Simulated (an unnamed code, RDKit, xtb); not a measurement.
# C5H8ClNO: which of the isomers drawn lies lowest?, part 2 of 2

Which of a sample of isomers of C5H8ClNO is the most stable in the gas at 298.15 K, and what are its properties? The sample is small against all isomers, and the most stable one of this formula need not be in it.

xtb, the unnamed code and PySCF; isolated molecules. The steps go on from the part before.

### 9 Last filter: a higher level

Each finalist gets a single point at CCSD(T)/def2-SVP + MP2/def2-TZVPP - MP2/def2-SVP.

c092a, CCSD(T)/def2-SVP:

Input file input.yaml:

```yaml
crystal:
  periodic: [false, false, false]
  atoms:
    - {symbol: C, position_ang: [-4.497452, -1.541167, 2.151838]}
    - {symbol: C, position_ang: [-3.589631, -1.519173, 1.171656]}
    - {symbol: C, position_ang: [-1.633110, -0.628559, 0.049544]}
    - {symbol: C, position_ang: [-0.571120, 0.449758, 0.136675]}
    - {symbol: C, position_ang: [0.397311, 0.356917, -1.020705]}
    - {symbol: Cl, position_ang: [1.639470, 1.634657, -0.904640]}
    - {symbol: N, position_ang: [-2.542629, -0.613804, 1.077322]}
    - {symbol: O, position_ang: [-1.675441, -1.436487, -0.853677]}
    - {symbol: H, position_ang: [-4.482876, -0.825623, 2.979212]}
    - {symbol: H, position_ang: [-5.288178, -2.291484, 2.144778]}
    - {symbol: H, position_ang: [-3.596968, -2.230621, 0.341995]}
    - {symbol: H, position_ang: [-2.446702, 0.090199, 1.799253]}
    - {symbol: H, position_ang: [-0.029518, 0.358563, 1.093363]}
    - {symbol: H, position_ang: [-1.052757, 1.442219, 0.148448]}
    - {symbol: H, position_ang: [-0.119430, 0.474789, -1.981197]}
    - {symbol: H, position_ang: [0.911006, -0.612402, -1.032838]}
basis:
  gaussian:
    orbitals: def2-SVP
correlation:
  method: ccsd_t
  frozen_orbitals: {C: 1, "N": 1, H: 0, Cl: 5, O: 1}
```

On the command line:

```console
$ dft run input.yaml --threads 2 --pin off --max-ram 5220MiB --events-out events.jsonl --progress --plain --runs-dir runs
```

The program printed, cut to the lines that bear on the results:

```text
Warning: RAYON_NUM_THREADS=2 ignored (pool sized by the plan → 2); use --threads N
Functional definition: HF
  name "HF"
[...]
1575 factors; integrals over basis functions are off by at most 1.4e-3 eV
[...]
mean field -21290.86172321 eV, -782.4247368637 hartree, gradient 8.3e-6 eV, S^2 0.000000; 0 other end points of the search recorded, 0 dependent functions left out
12 core orbitals not correlated: weight in the atoms' cores, before any rotation towards them, 1.000 or more for the frozen orbitals, at most 0.000 for the correlated occupied ones
reference -21290.86172321 eV, -782.4247368637 hartree; 23, 23 occupied and 121, 121 virtual orbitals, 1575 factors
second order -31.28918968 eV of doubles, -0.00000000 eV of singles
cycle   1  -32.08369667 eV  change   -7.9e-1 eV  update   1.3e-1
[...]
cycle   9  -33.12601279 eV  change   -2.2e-5 eV  update   3.4e-5
perturbative correction -1.10717784 eV, -0.0406880351 hartree
Total energy: -21325.09491384 eV, -783.6827834151 hartree
```

It took 2 min on 2 threads of Arm Neoverse V1, shared host; peak memory 1.6 GiB.

### 10 c092a at MP2/def2-TZVPP

Input file input.yaml:

```yaml
crystal:
  periodic: [false, false, false]
  atoms:
    - symbol: C
      position_ang: [-4.497452, -1.541167, 2.151838]
    - symbol: C
      position_ang: [-3.589631, -1.519173, 1.171656]
    - symbol: C
      position_ang: [-1.633110, -0.628559, 0.049544]
    - symbol: C
      position_ang: [-0.571120, 0.449758, 0.136675]
    - symbol: C
      position_ang: [0.397311, 0.356917, -1.020705]
    - symbol: Cl
      position_ang: [1.639470, 1.634657, -0.904640]
    - symbol: "N"
      position_ang: [-2.542629, -0.613804, 1.077322]
    - symbol: O
      position_ang: [-1.675441, -1.436487, -0.853677]
    - symbol: H
      position_ang: [-4.482876, -0.825623, 2.979212]
    - symbol: H
      position_ang: [-5.288178, -2.291484, 2.144778]
    - symbol: H
      position_ang: [-3.596968, -2.230621, 0.341995]
    - symbol: H
      position_ang: [-2.446702, 0.090199, 1.799253]
    - symbol: H
      position_ang: [-0.029518, 0.358563, 1.093363]
    - symbol: H
      position_ang: [-1.052757, 1.442219, 0.148448]
    - symbol: H
      position_ang: [-0.119430, 0.474789, -1.981197]
    - symbol: H
      position_ang: [0.911006, -0.612402, -1.032838]
basis:
  gaussian: {orbitals: def2-TZVPP}
correlation: {method: mp2, frozen_orbitals: {C: 1, "N": 1, H: 0, Cl: 5, O: 1}}
```

On the command line:

```console
$ dft run input.yaml --threads 2 --pin off --max-ram 5220MiB --events-out events.jsonl --progress --plain --runs-dir runs
```

The program printed:

```text
Warning: RAYON_NUM_THREADS=2 ignored (pool sized by the plan → 2); use --threads N
[... 2 set-up lines as earlier in the session ...]
  exchange = exact_x
  correlation = 0
2230 factors; integrals over basis functions are off by at most 1.1e-3 eV
mean field evaluation 1: about -21299.1917 eV, gradient 4.8e1 eV
mean field evaluation 2: about -21299.6281 eV, gradient 4.8e1 eV
mean field evaluation 4: about -21305.0469 eV, gradient 7.2e0 eV
mean field evaluation 8: about -21305.1918 eV, gradient 5.1e-1 eV
mean field evaluation 16: about -21305.1937 eV, gradient 2.6e-6 eV
mean field -21305.19367560 eV, -782.9514263994 hartree, gradient 2.6e-6 eV, S^2 0.000000; 0 other end points of the search recorded, 0 dependent functions left out
12 core orbitals not correlated: weight in the atoms' cores, before any rotation towards them, 1.000 or more for the frozen orbitals, at most 0.000 for the correlated occupied ones
reference -21305.19367560 eV, -782.9514263994 hartree; 23, 23 occupied and 336, 336 virtual orbitals, 2230 factors
second order -39.18707156 eV of doubles, -0.00000000 eV of singles
Total energy: -21344.38074716 eV, -784.3915247172 hartree
```

Wall time 26 s (2 threads of Arm Neoverse V1, shared host); peak memory 1.4 GiB.

### 11 c248b at CCSD(T)/def2-SVP

Input file input.yaml:

```yaml
crystal:
  periodic: [false, false, false]
  atoms:
    - {symbol: C, position_ang: [0.448643, 0.326198, -0.995944]}
    - {symbol: C, position_ang: [-0.143951, 0.569139, 0.351825]}
    - {symbol: C, position_ang: [-0.694405, -1.651733, 0.891964]}
    - {symbol: C, position_ang: [-2.089120, -2.189217, 0.614307]}
    - {symbol: C, position_ang: [-2.044263, -3.384159, -0.305579]}
    - {symbol: Cl, position_ang: [-1.608608, -2.891432, -1.975066]}
    - {symbol: N, position_ang: [-0.653303, -0.290581, 1.129311]}
    - {symbol: O, position_ang: [0.265821, -2.377187, 1.002377]}
    - {symbol: H, position_ang: [0.285495, -0.701366, -1.347666]}
    - {symbol: H, position_ang: [0.027218, 1.036661, -1.724419]}
    - {symbol: H, position_ang: [1.533389, 0.520764, -0.956847]}
    - {symbol: H, position_ang: [-0.138074, 1.613249, 0.707969]}
    - {symbol: H, position_ang: [-2.510174, -2.499626, 1.587442]}
    - {symbol: H, position_ang: [-2.744832, -1.398939, 0.220820]}
    - {symbol: H, position_ang: [-1.273712, -4.090624, 0.029235]}
    - {symbol: H, position_ang: [-3.015460, -3.890728, -0.368564]}
basis:
  gaussian:
    orbitals: def2-SVP
correlation:
  method: ccsd_t
  frozen_orbitals: {C: 1, "N": 1, H: 0, Cl: 5, O: 1}
```

On the command line:

```console
$ dft run input.yaml --threads 2 --pin off --max-ram 5220MiB --events-out events.jsonl --progress --plain --runs-dir runs
```

The program printed, cut to the lines that bear on the results:

```text
Warning: RAYON_NUM_THREADS=2 ignored (pool sized by the plan → 2); use --threads N
[... 2 set-up lines as earlier in the session ...]
[...]
1577 factors; integrals over basis functions are off by at most 1.3e-3 eV
[...]
mean field -21290.51162319 eV, -782.4118709253 hartree, gradient 2.3e-6 eV, S^2 0.000000; 0 other end points of the search recorded, 0 dependent functions left out
12 core orbitals not correlated: weight in the atoms' cores, before any rotation towards them, 1.000 or more for the frozen orbitals, at most 0.000 for the correlated occupied ones
reference -21290.51162319 eV, -782.4118709253 hartree; 23, 23 occupied and 121, 121 virtual orbitals, 1577 factors
second order -31.42539877 eV of doubles, -0.00000000 eV of singles
cycle   1  -32.16790120 eV  change   -7.4e-1 eV  update   1.4e-1
[...]
cycle  10  -33.25590286 eV  change    9.5e-6 eV  update   5.5e-5
perturbative correction -1.13196759 eV, -0.0415990416 hartree
Total energy: -21324.89949364 eV, -783.6756018554 hartree
```

It took 2 min on 2 threads of Arm Neoverse V1, shared host; peak memory 1.6 GiB.

For c690b, c019c the log finds that unrestricted Hartree-Fock orbitals lie lower, a sign to watch the closed-shell reference there.

### 12 Free energies and the winner

Energies in kcal/mol from c092a; G adds the thermal terms to the CCSD(T)/def2-SVP + MP2/def2-TZVPP - MP2/def2-SVP energy. The columns left of the relaxed level are at the tight-binding geometries.

```
label            SMILES     spin  GFN2-xTB  HF/STO-3G  r2SCAN-D4/def2-SVP  PBE0-D3(BJ)/def2-SVP  HF/def2-SVP  MP2/def2-SVP  CCSD(T)/def2-SVP + MP2/def2-TZVPP - MP2/def2-SVP     G  share at equilibrium     T1
c092a     C=CNC(=O)CCCl  singlet       0.0        0.0                 0.0                   0.0          0.0           0.0                                               0.0   0.0                99.8 %  0.013
c402b   C/C=N/C(=O)CCCl  singlet       2.3        4.5                 8.7                   7.0          6.2           4.0                                               4.3   3.7                 0.2 %  0.014
c248b   C/C=N\C(=O)CCCl  singlet       1.4        3.6                 7.8                   7.0          8.1           4.9                                               5.1   4.5               < 0.1 %  0.014
c690b   C=C/N=C(/O)CCCl  singlet      11.7       11.7                17.1                  16.6         18.8          15.8                                              13.1  12.7               < 0.1 %  0.012
c579d   C=C/N=C(\O)CCCl  singlet      11.0       14.9                17.7                  16.8         20.0          15.8                                              13.4  13.4               < 0.1 %  0.012
c019c  C/C=N/C(O)=C\CCl  singlet      13.0       12.9                21.1                  20.8         23.3          21.5                                              17.9  16.9               < 0.1 %  0.013
```

Lowest found: c092a, `C=CNC(=O)CCCl`, a singlet. Bond lengths: C1–C2 1.336 Å, C3–C4 1.516 Å, C4–C5 1.512 Å, C5–Cl6 1.786 Å, C2–N7 1.387 Å, C3–N7 1.373 Å, C3–O8 1.213 Å, C1–H9 1.094 Å, C1–H10 1.090 Å, C2–H11 1.093 Å, N7–H12 1.013 Å, C4–H13 1.103 Å, C4–H14 1.103 Å, C5–H15 1.097 Å, C5–H16 1.097 Å. Some angles: C1–C2–N7 125.0°, C3–C4–C5 111.2°, C4–C3–N7 114.4°, C4–C3–O8 122.8°, N7–C3–O8 122.8°, C4–C5–Cl6 110.6°, C2–N7–C3 123.0°, C1–C2–H11 122.8°, N7–C2–H11 112.2°, C2–C1–H9 122.3°.

```xyz
16

C    -4.4975   -1.5412    2.1518
C    -3.5896   -1.5192    1.1717
C    -1.6331   -0.6286    0.0495
C    -0.5711    0.4498    0.1367
C     0.3973    0.3569   -1.0207
Cl    1.6395    1.6347   -0.9046
N    -2.5426   -0.6138    1.0773
O    -1.6754   -1.4365   -0.8537
H    -4.4829   -0.8256    2.9792
H    -5.2882   -2.2915    2.1448
H    -3.5970   -2.2306    0.3420
H    -2.4467    0.0902    1.7993
H    -0.0295    0.3586    1.0934
H    -1.0528    1.4422    0.1484
H    -0.1194    0.4748   -1.9812
H     0.9110   -0.6124   -1.0328
```

### 13 Outcome

What follows sums up all 2 parts.

```
                                 quantity                                                                                                                   value
                   lowest structure found                                                                                                  C=CNC(=O)CCCl, singlet
                            next finalist                                                                      C/C=N/C(=O)CCCl, singlet, 3.7 kcal/mol higher in G
share at equilibrium, among the finalists                                                                                                                  99.8 %
                                   funnel  38 starts, 37 minima at GFN2-xTB from these starts (39 with those found later), 18 screening runs, 6 relaxed, 6 ranked
```

The search ends on `C=CNC(=O)CCCl`. The margin of 3.7 kcal/mol over the next finalist is beyond the usual error of the last level; it says nothing of structures that weren't ranked. With 21 minima in the window unscreened, the next finalist need not be the second lowest, and margin and share hold for the finalists alone. GFN2-xTB, HF/STO-3G, r2SCAN-D4/def2-SVP, PBE0-D3(BJ)/def2-SVP, HF/def2-SVP and MP2/def2-SVP already put its bonding pattern lowest among the structures in one piece. 21 minima inside the window were never screened. The search is not exhaustive (a finite list of starts, one conformer a finalist), so a lower isomer can't be ruled out. Only 11 drawn patterns were tried, so whole families of isomers are missing, and the result ranks only the part of this sample that was screened.
